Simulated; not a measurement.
# P2W: the cost of one run

Computed with an electronic-structure code (DFT PBE, scalar-relativistic, plane waves, PAW, unless a step's input says otherwise).

### Step 1. The system as given

Symmetry: Cmcm, No. 63, orthorhombic system. Conventional cell: a = 7.147 Å, b = 4.745 Å, c = 6.014 Å, α = 90.00°, β = 90.00°, γ = 90.00°. P (site symmetry m) is surrounded by 2 P at 2.38 Å and 2 W at 2.49 Å. W (site symmetry 2/m) has 4 P at 2.49 Å as nearest neighbours.

As a file:

```cif
data_structure
_symmetry_space_group_name_H-M 'Cmcm'
_symmetry_Int_Tables_number 63
_cell_length_a 7.1470
_cell_length_b 4.7450
_cell_length_c 6.0141
_cell_angle_alpha 90.000
_cell_angle_beta 90.000
_cell_angle_gamma 90.000
_cell_volume 203.95
loop_
_atom_site_label
_atom_site_type_symbol
_atom_site_symmetry_multiplicity
_atom_site_Wyckoff_symbol
_atom_site_fract_x
_atom_site_fract_y
_atom_site_fract_z
_atom_site_occupancy
P1 P 8 g 0.76570 0.12500 0.75000 1
W1 W 4 b 0.50000 0.00000 0.50000 1
```

### Step 2. A loose first relaxation

Input file input.yaml:

```yaml
crystal:
  lattice:
    - [3.5734758738, -2.372479821, 0.0]
    - [3.5734758738, 2.372479821, 0.0]
    - [0.0, 0.0, 6.0140671317]
  atoms:
    - { symbol: P, position: [0.6406961328, 0.8906961328, 0.75] }
    - { symbol: P, position: [0.1093038672, 0.3593038672, 0.75] }
    - { symbol: P, position: [0.8906961328, 0.6406961328, 0.25] }
    - { symbol: P, position: [0.3593038672, 0.1093038672, 0.25] }
    - { symbol: W, position: [0.5, 0.5, 0.5] }
    - { symbol: W, position: [0.5, 0.5, 0.0] }
basis:
  ecutwfc: 420
kpoints:
  mp_grid: { grid: [4, 4, 4] }
hamiltonian:
  xc: pbe
scf:
  occupations: { method: gaussian, width: 0.1 }
  lower_state_search: "off"
output:
  forces: true
  stress: true
  eigenvalues: true
relax:
  adjacent_minimum: "off"
  f_tol: 0.04
  max_steps: 70
  cell: { stress_tol: 0.4 }
```

Command:

```console
$ dft run input.yaml --threads 1 --pin off --max-ram 2560MiB --backend cpu --events-out ev --progress --plain --runs-dir out
```

Q: Estimate wall time and peak memory on 1 thread of Arm Neoverse V1, shared host.

About 51 s, with a peak of 0.37 GiB.
